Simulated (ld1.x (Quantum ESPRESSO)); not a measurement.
**A PAW potential for fluorine, from input to tests**

Aim: build the potential from the settings below, then test how well it stands in for the atom: other configurations, scattering, ghost states and the plane-wave cutoff that it needs.

Method: ld1.x (Quantum ESPRESSO) 7.5, PBEsol, scalar-relativistic.

## (1) Starting point

The settings as typed:

```
element                 : fluorine (F, Z = 9)
type                    : PAW
frozen core             : [He]
valence charge          : 7
reference configuration : 2s2 2p4.75 (charge +0.25)
partial waves           : 2s (bound): rcut 0.45, rcutus 0.55 bohr; 2s channel at -2.1 Ry: rcut 0.45, rcutus 0.55 bohr; 2p (bound): rcut 1.50, rcutus 2.05 bohr; 2p channel at -0.5 Ry: rcut 1.50, rcutus 2.05 bohr; 3d channel at -0.05 Ry: rcut 1.60, rcutus 1.80 bohr; 3d channel at 1.8 Ry: rcut 1.60, rcutus 1.80 bohr
local potential         : all-electron potential smoothed inside 0.55 bohr (lloc = -2)
core correction         : Bessel-smoothed model core, default radius (core density twice the valence density)
augmentation charge     : BESSEL, radius 0.50 bohr
```

The nodes and maxima of the atom's own shells, from an earlier all-electron run, set the scale for the radii.

All-electron outer shells of the reference configuration (PBEsol, scalar-relativistic, ld1.x):

```json
{"shell": "1s", "level (eV)": "-665.80", "outermost node (bohr)": "–", "outermost maximum (bohr)": "0.11"}
{"shell": "2s", "level (eV)": "-33.75", "outermost node (bohr)": "0.24", "outermost maximum (bohr)": "0.76"}
{"shell": "2p", "level (eV)": "-14.98", "outermost node (bohr)": "–", "outermost maximum (bohr)": "0.70"}
```

## (2) Generating the potential

Input file F.in:

```
 &input
   title='F', zed=9., rel=1, dft='PBESOL', iswitch=3,
   config='[He] 2s2 2p4.75 3d-2',
   nld=3, rlderiv=2.25, eminld=-4.0, emaxld=5.0, deld=0.02
 /
 &inputp
   pseudotype=3, lpaw=.true., tm=.true., lloc=-2, rcloc=0.55,
   nlcc=.true., new_core_ps=.true.,
   which_augfun='BESSEL', rmatch_augfun=0.50,
   file_pseudopw='F.UPF', file_wfcaegen='ae.wfc', file_wfcncgen='nc.wfc', file_beta='beta', file_chi='chi', file_wfcusgen='us.wfc'
 /
6
2S  1  0   2.00   0.00  0.45  0.55  0.0
2S  1  0   0.00  -2.10  0.45  0.55  0.0
2P  2  1   4.75   0.00  1.50  2.05  0.0
2P  2  1   0.00  -0.50  1.50  2.05  0.0
3D  3  2  -2.00  -0.05  1.60  1.80  0.0
3D  3  2  -2.00   1.80  1.60  1.80  0.0
 &test
   configts(1)='2s2 2p4.75'
 /
```

Started as:

```
$ ld1.x < F.in > F.out
```

Output in F.out (without the banner and most projector matrices):

```text
     Program LD1 v.7.5
     --------------------------- All-electron run ----------------------------

     F
     scalar relativistic calculation

     atomic number is  9.00
     dft =PBESOL   lsd =0 sic =0 latt =0  beta=0.20 tr2=1.0E-14
     Exchange-correlation= PBESOL
                           (   1   4  10   8   0   0   0)
     mesh =1105 r(mesh) =  99.76081 a.u. xmin = -7.00 dx = 0.01250
     1 Ry =  13.60569312 eV, c = 137.03599908

     n l     nl                  e(Ry)          e(Ha)          e(eV)
     1 0     1S 1( 2.00)       -48.9354       -24.4677      -665.8005
     2 0     2S 1( 2.00)        -2.4806        -1.2403       -33.7506
     2 1     2P 1( 4.75)        -1.1009        -0.5505       -14.9790

     final scf error:  7.2E-15 reached in  21 iterations

     Etot =    -198.657486 Ry,     -99.328743 Ha,   -2702.872791 eV

     Ekin =     198.429689 Ry,      99.214844 Ha,    2699.773454 eV
     Encl =    -473.977513 Ry,    -236.988757 Ha,   -6448.792591 eV
     Eh   =      96.470602 Ry,      48.235301 Ha,    1312.549402 eV
     Exc  =     -19.580264 Ry,      -9.790132 Ha,    -266.403057 eV

     normalization and overlap integrals

     s(1S/1S) =  1.000000  <r> =   0.1767  <r2> =    0.0421  r(max) =   0.1139
     s(2S/2S) =  1.000000  <r> =   0.9958  <r2> =    1.2056  r(max) =   0.7617
     s(2P/2P) =  1.000000  <r> =   1.0694  <r2> =    1.5121  r(max) =   0.6979

     ------------------------ End of All-electron run ------------------------

     --------------------- Generating PAW atomic setup --------------------

      Generating local potential from pseudized AE potential:
      Matching radius rcloc =   0.5500
      Enforcing V''(0)=0 (lloc=-2)

      Local pseudo, rcloc= 0.550 Estimated cut-off energy=    96.91 Ry

      Computing core charge for nlcc:

       r > 0.28 : true rho core
      Core charge pseudized with two Bessel functions
      Integrated core pseudo-charge :   1.45
      Wfc-us  2S rcutus= 0.550  Estimated cut-off energy=   135.11 Ry
      Wfc-us  2S rcutus= 0.550  Estimated cut-off energy=   135.57 Ry
      Wfc-us  2P rcutus= 2.070  Estimated cut-off energy=    19.22 Ry
      Wfc-us  2P rcutus= 2.070  Estimated cut-off energy=    34.33 Ry
      Wfc-us  3D rcutus= 1.782  Estimated cut-off energy=    31.90 Ry
      Wfc-us  3D rcutus= 1.782  Estimated cut-off energy=    33.82 Ry

     Required augmentation: BESSEL   radius:    0.500000
     Suggested rho cutoff for augmentation: 390.51 Ry

     Estimated PAW energy =  -58.229540 Ryd

     The PAW screened D coefficients
     1.35750     1.86726     0.00000     0.00000     0.00000     0.00000
     1.86726     2.56824     0.00000     0.00000     0.00000     0.00000
     0.00000     0.00000    -1.02572    -0.40847     0.00000     0.00000
     0.00000     0.00000    -0.40847    -0.31230     0.00000     0.00000
     0.00000     0.00000     0.00000     0.00000    -0.00231    -0.00394
     0.00000     0.00000     0.00000     0.00000    -0.00394     0.00047

     The PAW descreened D coefficients (US)
     2.85554     3.89121     0.00000     0.00000     0.00000     0.00000
     3.89121     5.30308     0.00000     0.00000     0.00000     0.00000
     0.00000     0.00000    17.03297     7.11730     0.00000     0.00000
     0.00000     0.00000     7.11730     1.68575     0.00000     0.00000
     0.00000     0.00000     0.00000     0.00000    -0.01510     0.04215
     0.00000     0.00000     0.00000     0.00000     0.04215     0.13234

     ------------------- End of pseudopotential generation -------------------

     [... the all-electron block is printed once more ...]


     Computing logarithmic derivative in   2.24576
     Computing logarithmic derivative in   2.24576
     Computing the partial wave expansion
     R is outside the sphere for l=    0 j= 0.00
     R is outside the sphere for l=    0 j= 0.00
     R is outside the sphere for l=    1 j= 0.00
     R is outside the sphere for l=    1 j= 0.00
     R is outside the sphere for l=    2 j= 0.00
     R is outside the sphere for l=    2 j= 0.00

     ---------------------- Testing the pseudopotential ----------------------

     F
     scalar relativistic calculation

     atomic number is  9.00   valence charge is  7.00
     dft = SLA  PW   PSX  PSC   lsd =0 sic =0 latt =0  beta=0.20 tr2=1.0E-14
     mesh =1105 r(mesh) =  99.76081 xmin = -7.00 dx = 0.01250

     n l     nl             e AE (Ry)        e PS (Ry)    De AE-PS (Ry)
     1 0     2S   1( 2.00)       -2.48062       -2.48067        0.00005
     2 1     2P   1( 4.75)       -1.10094       -1.10093       -0.00000

     eps = 3.4E-15  iter =  8

     Etot =    -198.657486 Ry,     -99.328743 Ha,   -2702.872791 eV
     Etotps =   -58.229640 Ry,     -29.114820 Ha,    -792.254609 eV

     Ekin =      50.068731 Ry,      25.034365 Ha,     681.219788 eV
     Encl =    -129.062701 Ry,     -64.531351 Ha,   -1755.987509 eV
     Ehrt =      40.344592 Ry,      20.172296 Ha,     548.916140 eV
     Ecxc =     -19.580261 Ry,      -9.790131 Ha,    -266.403028 eV
     (Ecc =      -5.482858 Ry,      -2.741429 Ha,     -74.598082 eV)

     ---------------------- End of pseudopotential test ----------------------
```

It took 2.1 s on 1 thread of Intel Xeon Platinum 8488C, shared host. This counts the later configuration tests of the new file too.

Partial waves on a coarse radial grid (AE all-electron, PS pseudo):

| r (bohr) | 2p AE | 2p PS |
| --- | --- | --- |
| 0.103 | 0.1482 | 0.0107 |
| 0.205 | 0.3930 | 0.0414 |
| 0.308 | 0.6100 | 0.0904 |
| 0.410 | 0.7651 | 0.1532 |
| 0.513 | 0.8621 | 0.2261 |
| 0.615 | 0.9090 | 0.3026 |
| 0.718 | 0.9193 | 0.3788 |
| 0.820 | 0.9039 | 0.4480 |
| 0.923 | 0.8712 | 0.5074 |
| 1.025 | 0.8284 | 0.5525 |
| 1.128 | 0.7792 | 0.5823 |
| 1.230 | 0.7278 | 0.5958 |
| 1.332 | 0.6759 | 0.5939 |
| 1.435 | 0.6243 | 0.5784 |
| 1.538 | 0.5746 | 0.5520 |
| 1.640 | 0.5276 | 0.5184 |
| 1.743 | 0.4829 | 0.4802 |
| 1.845 | 0.4415 | 0.4411 |
| 1.948 | 0.4026 | 0.4026 |
| 2.050 | 0.3670 | 0.3670 |
| 2.153 | 0.3338 | 0.3338 |
| 2.255 | 0.3037 | 0.3037 |
| 2.358 | 0.2757 | 0.2757 |
| 2.460 | 0.2505 | 0.2505 |
| 2.562 | 0.2273 | 0.2273 |
| 2.665 | 0.2061 | 0.2061 |

## (3) Testing the new file in other configurations

Input file F.test.in:

```
 &input
   title='F', zed=9., rel=1, dft='PBESOL', iswitch=2,
   config='[He] 2s2 2p4.75 3d-2'
 /
 &test
   file_pseudo='F.UPF', nconf=8,
   configts(1)='2s2 2p4.75',
   configts(2)='2s2 2p5',
   configts(3)='2s2 2p4',
   configts(4)='2s2 2p3',
   configts(5)='2s1 2p5',
   configts(6)='2s2 2p5.3',
   configts(7)='2s1 2p6',
   configts(8)='2s2 2p2'
 /
```

Started as:

```
$ ld1.x < F.test.in > F.test.out
```

F.test.out, the pseudopotential blocks:

```text
     ---------------------- Testing the pseudopotential ----------------------

     F
     scalar relativistic calculation

     atomic number is  9.00   valence charge is  7.00
     dft =SLA  PW   PSX  PSC   lsd =0 sic =0 latt =0  beta=0.20 tr2=1.0E-14
     mesh =1105 r(mesh) =  99.76081 xmin = -7.00 dx = 0.01250

     n l     nl             e AE (Ry)        e PS (Ry)    De AE-PS (Ry)
     1 0     2S   1( 2.00)       -2.48062       -2.48067        0.00005
     2 1     2P   1( 4.75)       -1.10094       -1.10093       -0.00000

     eps = 3.3E-15  iter =  8

     Etot =    -198.657486 Ry,     -99.328743 Ha,   -2702.872791 eV
     Etotps =   -58.229640 Ry,     -29.114820 Ha,    -792.254609 eV

     Ekin =      50.068731 Ry,      25.034365 Ha,     681.219788 eV
     Encl =    -129.062701 Ry,     -64.531351 Ha,   -1755.987509 eV
     Ehrt =      40.344592 Ry,      20.172296 Ha,     548.916140 eV
     Ecxc =     -19.580261 Ry,      -9.790131 Ha,    -266.403028 eV
     (Ecc =      -5.482858 Ry,      -2.741429 Ha,     -74.598082 eV)

     ---------------------- End of pseudopotential test ----------------------
```

7 tests gave no usable energy difference (2s2 2p5; 2s2 2p4; 2s2 2p3; 2s1 2p5; others); the test run stopped with "negative rho".

## (4) Does it scatter like the atom?

Taken from the files of the generation run. The phase is arctan(r·u′/u) with u = r·R, unwrapped, with energies in Ry. A pole is an energy at which the radial function vanishes at the test radius. The pseudo phase is shifted by a multiple of π to meet the all-electron one at the reference energy. Levels narrower than the energy grid can be missing from the poles. Left out: p, where the overlap operator is not positive , so their phases aren't trusted. The last column is the largest difference on the grid between −1 and +1 Ry.

| channel | radius (bohr) | reference (Ry) | poles AE | poles PS | window around the reference with phases within 0.05 rad (Ry) | largest difference near zero (rad) |
| --- | --- | --- | --- | --- | --- | --- |
| s | 2.25 | -2.48 | -2.33, 4.92 | -2.33, 4.92 | the whole range | 0.001 |
| d | 2.25 | -0.05 | 4.24 | 2.41, 4.34 | below 2.4 | 0.000 |

Phases (rad) along the scan:

| E (Ry) | s AE | s PS | d AE | d PS |
| --- | --- | --- | --- | --- |
| -4.00 | 1.307 | 1.307 | 1.367 | 1.367 |
| -3.52 | 1.268 | 1.268 | 1.356 | 1.356 |
| -3.04 | 1.171 | 1.171 | 1.343 | 1.343 |
| -2.56 | -0.678 | -0.678 | 1.328 | 1.328 |
| -2.08 | -1.714 | -1.714 | 1.310 | 1.310 |
| -1.60 | -1.812 | -1.812 | 1.286 | 1.286 |
| -1.12 | -1.878 | -1.878 | 1.256 | 1.256 |
| -0.64 | -1.950 | -1.950 | 1.216 | 1.216 |
| -0.16 | -2.051 | -2.051 | 1.157 | 1.157 |
| 0.32 | -2.222 | -2.222 | 1.065 | 1.065 |
| 0.80 | -2.564 | -2.564 | 0.898 | 0.898 |
| 1.28 | -3.244 | -3.243 | 0.538 | 0.538 |
| 1.76 | -3.928 | -3.927 | -0.222 | -0.222 |
| 2.24 | -4.274 | -4.273 | -0.925 | -0.930 |
| 2.72 | -4.444 | -4.444 | -1.245 | -4.378 |
| 3.20 | -4.543 | -4.543 | -1.401 | -4.536 |
| 3.68 | -4.608 | -4.608 | -1.495 | -4.628 |
| 4.16 | -4.656 | -4.655 | -1.562 | -4.692 |
| 4.64 | -4.693 | -4.693 | -1.616 | -4.743 |

## (5) Plane-wave convergence, by spherical Bessel functions

A separate test, outside the generator: the pseudo-atom's Hamiltonian at the reference potential is diagonalised in spherical Bessel functions j_l(qr) that vanish at 20 bohr, with q² up to the cutoff.

No cutoffs are read. The overlap operator is not positive in p (lowest eigenvalue -0.198), so the test is not defined there. The ghost test is not conclusive.

## (6) Summary of results

| quantity | value |
| --- | --- |
| cutoffs | not determined |
| bound ghosts | not determined |
| configuration tests | no usable energy difference |
| largest phase difference near zero energy, channels read | 0.001 rad |
| lowest eigenvalue of the overlap (Bessel basis) | -0.198 (p) |

What this shows: The overlap operator is not positive definite in p, so a plane-wave run would break down once the basis is large enough. The test run broke off, so later configurations gave nothing; no test gave an energy difference. No cutoffs are read. Ghosts could not be judged. Near zero energy the phases of the channels with partial waves that could be evaluated agree within 0.001 rad.
